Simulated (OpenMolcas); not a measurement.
# SiHF3 (SMILES F[SiH](F)F) at revTPSS/ANO-R2 (sfX2C, Cholesky decomposition), part 2 of 2

OpenMolcas 26.06. Earlier steps stand in the parts before.

## Step 3: The doublet cation

Contents of job.input:

```
>>> EXPORT MOLCAS_PRINT=2

&GATEWAY
 Coord
 5
 bohr
 F     -0.84489655    -0.15533549     2.81814857
 Si     0.07691185     0.00321253    -0.00340151
 F     -1.12835547     2.42149506    -1.24192801
 F     -0.93711519    -2.38729101    -1.44979788
 H      2.83345535     0.11791891    -0.12302117
 Basis=ANO-R2
 Group=NoSym

&SEWARD
 Medium

&SCF
 UHF
 Charge=1
 Spin=2
 KSDFT=2
 1.0 MGGA_X_REVTPSS
 1.0 MGGA_C_REVTPSS
 PrOrbitals=0
```

Run with:

```
$ export MOLCAS_MEM=1860
$ pymolcas job.input > job.log
```

Log:

```text
--- Start Module: gateway ---

                                              &GATEWAY

                       available to each process: 1.9 GB of memory, 1 thread

++    Symmetry information:
      ---------------------

                    Character Table for C1

                             E
                    a        1  x, y, xy, Rz, z, xz, Ry, yz, Rx, I
--

++    Basis set information:
      ----------------------

      Basis set label: F.ANO-R...4S4P2D1F.

      Electronic valence basis set:
      ------------------
      Associated Effective Charge   9.000000 au
      Associated Actual Charge      9.000000 au
      Nuclear Model: Finite nucleus - Gaussian distribution
        Gaussian exponent, Xi/bohr**(-2):  5.35469E+08

      Shell  nPrim  nBasis  Cartesian Spherical Contaminant
         s      13       4        X
         p       8       4        X
         d       4       2                 X
         f       3       1                 X

      Basis set label: SI.ANO-R...5S4P3D1F.

      Electronic valence basis set:
      ------------------
      Associated Effective Charge  14.000000 au
      Associated Actual Charge     14.000000 au
      Nuclear Model: Finite nucleus - Gaussian distribution
        Gaussian exponent, Xi/bohr**(-2):  4.34677E+08

      Shell  nPrim  nBasis  Cartesian Spherical Contaminant
         s      16       5        X
         p      11       4        X
         d       7       3                 X
         f       5       1                 X

      Basis set label: F.ANO-R...4S4P2D1F.

      Electronic valence basis set:
      ------------------
      Associated Effective Charge   9.000000 au
      Associated Actual Charge      9.000000 au
      Nuclear Model: Finite nucleus - Gaussian distribution
        Gaussian exponent, Xi/bohr**(-2):  5.35469E+08

      Shell  nPrim  nBasis  Cartesian Spherical Contaminant
         s      13       4        X
         p       8       4        X
         d       4       2                 X
         f       3       1                 X

      Basis set label: H.ANO-R...3S2P1D.

      Electronic valence basis set:
      ------------------
      Associated Effective Charge   1.000000 au
      Associated Actual Charge      1.000000 au
      Nuclear Model: Finite nucleus - Gaussian distribution
        Gaussian exponent, Xi/bohr**(-2):  2.12482E+09

      Shell  nPrim  nBasis  Cartesian Spherical Contaminant
         s       7       3        X
         p       4       2        X
         d       2       1                 X
--

++    Molecular structure info:
      -------------------------

                    ************************************************
                    **** Cartesian Coordinates / bohr, angstrom ****
                    ************************************************

     Center  Label                x              y              z                     x              y              z
        1      F1              -0.844897      -0.155335       2.818149             -0.447100      -0.082200       1.491300
        2      SI2              0.076912       0.003213      -0.003402              0.040700       0.001700      -0.001800
        3      F3              -1.128355       2.421495      -1.241928             -0.597100       1.281400      -0.657200
        4      F4              -0.937115      -2.387291      -1.449798             -0.495900      -1.263300      -0.767200
        5      H5               2.833455       0.117919      -0.123021              1.499400       0.062400      -0.065100

                    ***************************************
                    *    InterNuclear Distances / bohr    *
                    ***************************************

               1 F1            2 SI2           3 F3            4 F4            5 H5
    1 F1       0.000000
    2 SI2      2.972543        0.000000
    3 F3       4.817118        2.972324        0.000000
    4 F4       4.817208        2.972343        4.817074        0.000000
    5 H5       4.717565        2.761521        4.717453        4.717374        0.000000

                    *******************************************
                    *    InterNuclear Distances / angstrom    *
                    *******************************************

               1 F1            2 SI2           3 F3            4 F4            5 H5
    1 F1       0.000000
    2 SI2      1.573002        0.000000
    3 F3       2.549109        1.572886        0.000000
    4 F4       2.549157        1.572896        2.549086        0.000000
    5 H5       2.496428        1.461334        2.496368        2.496327        0.000000

                    **************************************
                    *    Valence Bond Angles / degree    *
                    **************************************
                          Atom centers                 Phi
                      1 F1       2 SI2      3 F3       108.25
                      1 F1       2 SI2      4 F4       108.25
                      1 F1       2 SI2      5 H5       110.66
                      3 F3       2 SI2      4 F4       108.25
                      3 F3       2 SI2      5 H5       110.67
                      4 F4       2 SI2      5 H5       110.66
--

            Nuclear Potential Energy            188.40785050 au

--- Stop Module: gateway /rc=_RC_ALL_IS_WELL_ ---

--- Start Module: seward ---

                                              &SEWARD

                       available to each process: 1.9 GB of memory, 1 thread

[... 46 lines left out ...]
      Nuclear repulsion energy =  188.40785050
[... 70 lines left out ...]
++ Convergence information
                               UHF [...]      iterations: Energy and convergence statistics
[... 31 lines left out ...]
       Convergence after  27 Iterations
[... 3 lines left out ...]
 *                                             SCF/KS-DFT Program, Final results                                             *
 *                                                       Final Results                                                       *
[... 84 lines left out ...]
      Title: Natural orbitals
[... 14 lines left out ...]
[... 151 lines of this table left out ...]
      152 H5     3d2+       0.0011    0.0011   -0.0001    0.0000    0.0002    0.0000    0.0001   -0.0002   -0.0007    0.0060

          Orbital           21        22        23        24        25        26        27        28        29        30
          Energy           -0.6658   -0.0543    0.0247    0.0247    1.6589    1.8998    1.8996    0.7399    0.7396    1.1684
          Occ. No.          1.0000    0.0023    0.0002    0.0002    0.0000    0.0000    0.0000    0.0000    0.0000    0.0000

[... 151 lines of this table left out ...]
      152 H5     3d2+      -0.0021    0.0030   -0.0029   -0.0036   -0.0011   -0.0025   -0.0008    0.0126   -0.0430   -0.1484

          Orbital           31        32        33        34        35        36        37        38        39        40
          Energy            2.0946    2.0948    2.5325    2.1593    5.3437    4.3942    4.4174    2.6406    2.6176    2.6531
          Occ. No.          0.0000    0.0000    0.0000    0.0000    0.0000    0.0000    0.0000    0.0000    0.0000    0.0000

[... 151 lines of this table left out ...]
      152 H5     3d2+      -0.0033    0.0043   -0.0000   -0.7257    0.0123   -0.0361    0.0145    0.0528   -0.0423    0.4488

          Orbital           41        42        43        44        45        46        47        48        49        50
          Energy            9.0018    0.5331    0.5341    0.1916    0.1448    0.6014    0.8679    0.6251    0.9521    3.0669
          Occ. No.          0.0000    0.0000    0.0000    0.0000    0.0000    0.0000    0.0000    0.0000    0.0000    0.0000

[... 151 lines of this table left out ...]
      152 H5     3d2+      -0.0845    0.0140   -0.0048   -0.1519   -0.0212   -0.0029    0.1589    0.0333   -0.3404    0.0837

          Orbital           51        52        53        54        55        56        57        58        59        60
          Energy            1.4008    4.8109    0.6610    4.7190    0.7546    1.2229    0.7677    4.1929    4.6135    1.7954
          Occ. No.          0.0000    0.0000    0.0000    0.0000    0.0000    0.0000    0.0000    0.0000    0.0000    0.0000

[... 111 lines of this table left out ...]
      112 F4     4px        0.1092    0.00
[... cut ...]
 -0.1471   -0.0496   -0.0173   -0.0053    0.2155    0.3909   -0.0011
      146 H5     2pz        0.2077    0.0470   -0.4950   -0.0092   -0.1544   -0.1246    0.0006   -0.1374   -0.1252    0.8272
      147 H5     3pz        0.0518    0.0020   -0.2368    0.1141    0.4484   -0.0661   -0.0493   -0.1090    0.0164    0.4283
[... 4 lines of this table left out ...]
      152 H5     3d2+       0.0192   -0.0263   -0.0172   -0.4853   -0.0086    0.0770   -0.0300   -0.0838   -0.0522   -0.0369

          Orbital           71        72        73        74        75        76        77        78        79        80
          Energy            1.5398    4.3986    2.1340    2.6370    0.9197    1.8059    0.6574    5.3846    1.2413    7.1943
          Occ. No.          0.0000    0.0000    0.0000    0.0000    0.0000    0.0000    0.0000    0.0000    0.0000    0.0000

[... 151 lines of this table left out ...]
      152 H5     3d2+       0.0033    0.0345    0.3761    0.0381   -0.2939   -0.0152   -0.0491   -0.0168    0.0434   -0.0052

          Orbital           81        82        83        84        85        86        87        88        89        90
          Energy            5.1155    4.9564    3.4650    2.1067    5.0880    2.2572    5.1334    4.6752    0.7666    2.6787
          Occ. No.          0.0000    0.0000    0.0000    0.0000    0.0000    0.0000    0.0000    0.0000    0.0000    0.0000

[... 151 lines of this table left out ...]
      152 H5     3d2+      -0.0286    0.0160    0.0494   -0.0329   -0.0327    0.0202    0.0025    0.0963   -0.0168   -1.3150

          Orbital           91        92        93        94        95        96        97        98        99       100
          Energy            5.3726    3.4790    1.5947    5.6786    2.3327    6.9013    5.1718    2.2956    4.8437    2.5217
          Occ. No.          0.0000    0.0000    0.0000    0.0000    0.0000    0.0000    0.0000    0.0000    0.0000    0.0000

[... 151 lines of this table left out ...]
      152 H5     3d2+       0.0320   -0.1668    0.3431    0.2346    0.4365   -0.3432    0.0510    0.1668    0.2488   -0.0245

          Orbital          101       102       103       104       105       106       107       108       109       110
          Energy            5.0303    7.9413    2.5567    7.4286    2.4170    8.2449    2.0165    4.8382    5.6810    6.2148
          Occ. No.          0.0000    0.0000    0.0000    0.0000    0.0000    0.0000    0.0000    0.0000    0.0000    0.0000

[... 151 lines of this table left out ...]
      152 H5     3d2+       0.0376   -0.1604    0.0631   -0.0177   -0.0991   -0.2589   -0.0100   -0.1105    0.1140    0.0172

          Orbital          111       112       113       114       115       116       117       118       119       120
          Energy            7.3271    1.4322    0.8485    7.0651   11.2877    7.3256    2.0955   10.8036   10.5832    5.3131
          Occ. No.          0.0000    0.0000    0.0000    0.0000    0.0000    0.0000    0.0000    0.0000    0.0000    0.0000

[... 151 lines of this table left out ...]
      152 H5     3d2+       0.0105    0.0125    0.0052   -0.0352   -0.0251    0.0279   -0.0638    0.1671    0.0011   -0.0260

          Orbital          121       122       123       124       125       126       127       128       129       130
          Energy            9.2324    0.8875    1.9058   11.2682    9.9973    5.9938    4.3516    9.8337    9.9937    4.9752
          Occ. No.          0.0000    0.0000    0.0000    0.0000    0.0000    0.0000    0.0000    0.0000    0.0000    0.0000

[... 151 lines of this table left out ...]
      152 H5     3d2+      -0.0193   -0.0326    0.2719   -0.0138   -0.0124    0.0278    0.0001   -0.0158    0.0481   -0.0001

          Orbital          131       132       133       134       135
          Energy            9.2314    7.5271    6.3799    2.1337    5.4435
          Occ. No.          0.0000    0.0000    0.0000    0.0000    0.0000

[... 151 lines of this table left out ...]
      152 H5     3d2+      -0.0240    0.0000    0.0000    0.0000    0.0001
--

++    Molecular properties:
      ---------------------

      Charge (e):
                      =    1.0000
      Dipole Moment (debye):
      Origin of the operator (angstrom)=   -0.3095   -0.0129    0.0134
                   X=  3.7004E+00               Y=  1.5399E-01               Z= -1.6065E-01           Total=  3.7071E+00
      Center of Charge (angstrom)
                     X=    0.46091849               Y=    0.01918072               Z=   -0.02001227
      Quadrupole Moment (debye*angstrom):
      Origin of the operator (angstrom)=   -0.3095   -0.0129    0.0134
                  XX= -1.7402E+01              XY=  2.6529E-01              XZ= -2.7681E-01              YY= -2.3764E+01
                  YZ= -1.1549E-02              ZZ= -2.3763E+01
      In traceless form (debye*angstrom)
                  XX=  6.3614E+00              XY=  3.9793E-01              XZ= -4.1521E-01              YY= -3.1816E+00
                  YZ= -1.7324E-02              ZZ= -3.1797E+00
--

--- Stop Module: scf /rc=_RC_ALL_IS_WELL_ ---
--- Module scf spent 1 minute 8 seconds ---

.##################.
.# Happy landing! #.
.##################.

    Timing: Wall=97.63 User=95.24 System=2.38
```

Run time: 98 s. Hardware: 1 thread of Arm Neoverse V2, shared host; peak memory 0.17 GiB.

## Step 4: What came out

This closing draws on all 2 parts.

At revTPSS/ANO-R2 (sfX2C, Cholesky decomposition):

```
                                          quantity          value
                       singlet SiHF3: total energy  -590.66110 Eh
                      singlet SiHF3: dipole moment         1.19 D
                        singlet SiHF3: HOMO energy       -9.85 eV
                        singlet SiHF3: LUMO energy        0.60 eV
                      singlet SiHF3: HOMO–LUMO gap       10.45 eV
                      doublet cation: total energy  -590.16163 Eh
doublet cation: HOMO energy (highest over α and β)      -17.67 eV
 doublet cation: LUMO energy (lowest over α and β)      -17.24 eV
                              doublet cation: ⟨S²⟩          0.756
vertical ionisation energy (to the doublet cation)      13.591 eV
```

In words: Removing an electron at fixed nuclei costs 13.59 eV (313 kcal/mol). The negative HOMO energy of the first species, 9.85 eV, lies 3.74 eV below that difference. Mulliken charges (singlet SiHF3) run from -0.24 on F3 to +0.81 on Si2; they depend strongly on the basis.
